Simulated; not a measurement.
# TbAuO3: what a guessed cell relaxes into, part 3 of 4

Aim: relax a trial structure of TbAuO3 and see where it ends.

DFT PBE, scalar-relativistic, plane waves, PAW; 4f electrons in the core of a trivalent norm-conserving potential. Earlier steps stand in the parts before.

## Step 5: Spin check on a coarse mesh

Contents of input.yaml:

```yaml
crystal:
  lattice:
    - [4.1126047103, 0.0, 0.0]
    - [0.0, 4.1126047103, 0.0]
    - [0.0, 0.0, 4.1126047103]
  atoms:
    - { symbol: Tb, position: [0.5, 0.5, 0.5] }
    - { symbol: Au, position: [0.0, 0.0, 0.0], spin: 1.0 }
    - { symbol: O, position: [0.5, 0.0, 0.0] }
    - { symbol: O, position: [0.0, 0.5, 0.0] }
    - { symbol: O, position: [0.0, 0.0, 0.5] }
basis:
  ecutwfc: 690
kpoints:
  mp_grid: { grid: [4, 4, 4] }
hamiltonian:
  xc: pbe
  pseudopotentials:
    kind: paw
    paw: { Tb: "pseudopotentials/pbe/nc/lanthanide_3plus/Tb.nc.paw" }
scf:
  occupations: { method: gaussian, width: 0.1 }
  lower_state_search: "off"
output:
  forces: true
  stress: true
  eigenvalues: true
  populations: true
magnetization:
  spin_polarized: true
```

On the command line:

```sh
$ dft run input.yaml --threads 1 --pin off --max-ram 2560MiB --backend cpu --events-out ev --progress --plain --runs-dir out
```

Output (excerpt; [...] marks lines left out):

```text
[...]
SCF converged after 18 iterations
Magnetization: 0.4701 μB (24.2350 up, 23.7650 down)
Absolute magnetization: 0.5087 μB (∫|ρ↑−ρ↓|, with the PAW one-centre terms)
Spin contamination: 0.0054 ħ² per cell (⟨S²⟩ above its minimum at these occupations)
[...]
        0.000000       0.051854       0.000000
        0.000000       0.000000       0.051854
  P = ⅓ Tr σ = 0.0519 GPa (0.519 kbar)
--- Band table (eV; the first three rows and the last of 20) ---
[...]
--- Löwdin populations: 5 sites ---
  site symbol       q [e]    m [muB]
     0     Tb      9.7825    -0.0171
     1     Au     17.5660     0.2085
     2      O      6.8010     0.0913
     3      O      6.8010     0.0913
     4      O      6.8010     0.0913
  spilling = 0.005177 (of n_electrons = 48.000000)
```

It took 12 s on 1 thread of Arm Neoverse V1, shared host; peak memory 0.36 GiB.

Site by site:

```tsv
atom	moment in the atom's sphere (μB)	Löwdin electrons
Tb1	-0.01	9.78
Au2	0.21	17.57
O3	0.08	6.80
O4	0.08	6.80
O5	0.08	6.80
```

The Löwdin counts miss 0.25 of the 48 electrons, which the atomic orbitals do not span, so they are no charges.

The same cell is solved with trial moments on Au. The largest site moment that stays is 0.21 μB and the cell's total 0.47 μB. The workflow keeps spin only above 0.25 μB on a site, so the next run goes without spin, although a moment survived, so a magnetic state may lie a little lower.

## Step 6: Final relaxation

The end of the coarse run is made exact in the group found at a tolerance of 0.06 Å and reduced to its primitive cell.

Contents of input.yaml:

```yaml
crystal:
  lattice:
    - [4.1126047103, 0.0, 0.0]
    - [0.0, 4.1126047103, 0.0]
    - [0.0, 0.0, 4.1126047103]
  atoms:
    - { symbol: Tb, position: [0.5, 0.5, 0.5] }
    - { symbol: Au, position: [0.0, 0.0, 0.0] }
    - { symbol: O, position: [0.5, 0.0, 0.0] }
    - { symbol: O, position: [0.0, 0.5, 0.0] }
    - { symbol: O, position: [0.0, 0.0, 0.5] }
basis:
  ecutwfc: 690
kpoints:
  mp_grid: { grid: [10, 10, 10] }
hamiltonian:
  xc: pbe
  pseudopotentials:
    kind: paw
    paw: { Tb: "pseudopotentials/pbe/nc/lanthanide_3plus/Tb.nc.paw" }
scf:
  occupations: { method: gaussian, width: 0.1 }
output:
  forces: true
  stress: true
  eigenvalues: true
  write_density: true
  write_potential: true
  elf: true
  volumetric_format: npy
relax:
  adjacent_minimum: "off"
  f_tol: 0.01
  max_steps: 80
  cell: { stress_tol: 0.05 }
```

On the command line:

```sh
$ dft run input.yaml --threads 1 --pin off --max-ram 2560MiB --backend cpu --events-out ev --progress --plain --runs-dir out
```

Output (excerpt; [...] marks lines left out):

```text
Warning: RAYON_NUM_THREADS=1 ignored (pool sized by the plan → 1); use --threads N
Tb: read from a norm-conserving record beside PAW files; such a site has no one-centre terms, and under a hybrid no exact exchange with its core (scaled_semilocal), whatever hamiltonian.pseudopotentials.frozen_core_exchange says
[...]
[... 2 set-up lines as earlier in the session ...]
[...]
  F+E_penalty+E_count = -16010.03110356 eV   max|allowed force component| = 2.419e-29 eV/Å   (the final SCF, on the basis selected at the relaxed cell)
  cell:  # Å, volume = 69.5586 Å³
    - [4.1126047103, 0.0, 0.0]
    - [0.0, 4.1126047103, 0.0]
    - [0.0, 0.0, 4.1126047103]
  atoms:
    - { symbol: Tb, position: [0.5, 0.5, 0.5] }
    - { symbol: Au, position: [0.0, 0.0, 0.0] }
    - { symbol: O, position: [0.5, 0.0, 0.0] }
    - { symbol: O, position: [0.0, 0.5, 0.0] }
    - { symbol: O, position: [0.0, 0.0, 0.5] }
```

Run time: 36 s. Hardware: 1 thread of Arm Neoverse V1, shared host; peak memory 0.43 GiB.

Relaxation path:

```csv
step,E - E(step 1) (eV/cell),largest force component (eV/Å),pressure (GPa),volume (Å³)
1,0.0000,0.0000,0.02,69.56
2,0.0000,0.0000,0.02,69.56
```

Step 1 is the start. Step 2 repeats the geometry before it on a plane-wave basis chosen anew for that cell, so its energy need not be comparable with the rows above.

|  | before | after | change |
| --- | --- | --- | --- |
| a (Å) | 4.113 | 4.113 | 0.0 % |
| b (Å) | 4.113 | 4.113 | 0.0 % |
| c (Å) | 4.113 | 4.113 | 0.0 % |
| volume (Å³/atom) | 13.91 | 13.91 | 0.0 % |
| shortest distance (Å) | 2.056 | 2.056 | 0.0 % |
| space group (0.01 Å) | Pm-3m | Pm-3m | same |

Forces and stress were held to the start's 48 operations: a distortion of lower symmetry was not tested.

Density in a lattice plane of the grid's cell (edges 4.11 and 4.11 Å, at 0.000 of the third edge), which holds Au and O.

Ten even steps from '0' (0.04 e/Å³) to '9' (14.90 e/Å³):
```
886421000123432100012468
654310000012221000001345
332100000001110000000123
110000000000000000000001
000000000000000000000000
000000000000000000000000
110000000000000000000001
221000000000000000000012
432100000000000000000123
443100000000000000000134
432100000000000000000123
221000000000000000000012
110000000000000000000001
000000000000000000000000
000000000000000000000000
110000000000000000000001
332100000001110000000123
654310000012221000001345
886421000123432100012468
996421000134443100012469
```
Columns run along the first of these edges and rows up along the second, over one cell in 24 and 20 even steps from the bottom left corner. Atoms in the plane (fractional): Au at (0.00, 0.00), O at (0.50, 0.00), O at (0.00, 0.50).

ELF in the same plane.

Ten even steps from ' ' (0.05) to '@' (0.84):
```
%%%%##**==--::--##%%%%**++**%%%%##--::--==**##%%
********==--::--**%%@@@@@@@@@@%%**--::--==******
++++++++==::..::==##@@@@@@@@@@##==::..::==++++++
--------::......::++##%%@@%%##++::......::------
::::::......    ..::==******==::..    ......::::
======--::..        ::------::        ..::--====
%%%%##**++--..        ......        ..--++**##%%
##%%@@@@%%**==..                  ..==**%%@@@@%%
==**%%@@@@%%**--..              ..--**%%@@@@%%**
--++%%@@@@%%**==..              ..==**%%@@@@%%++
==**%%@@@@%%**--..              ..--**%%@@@@%%**
##%%@@@@%%**==..                  ..==**%%@@@@%%
%%%%##**++--..        ......        ..--++**##%%
======--::..        ::------::        ..::--====
::::::......    ..::==******==::..    ......::::
--------::......::++##%%@@%%##++::......::------
++++++++==::..::==##@@@@@@@@@@##==::..::==++++++
********==--::--**%%@@@@@@@@@@%%**--::--==******
%%%%##**==--::--##%%%%**++**%%%%##--::--==**##%%
@@%%##**==--::==##%%##==--==##%%##==::--==**##%%
```
Columns run along the first of these edges and rows up along the second, over one cell in 24 and 20 even steps from the bottom left corner. Atoms in the plane (fractional): Au at (0.00, 0.00), O at (0.50, 0.00), O at (0.00, 0.50).

Both are smooth fields of the valence electrons: close to the nuclei they are not physical.

The highest ELF values outside the cores: 0.85 beside O, off the lines to its neighbours, 0.6 Å from O.

[end of part 3 of 4]
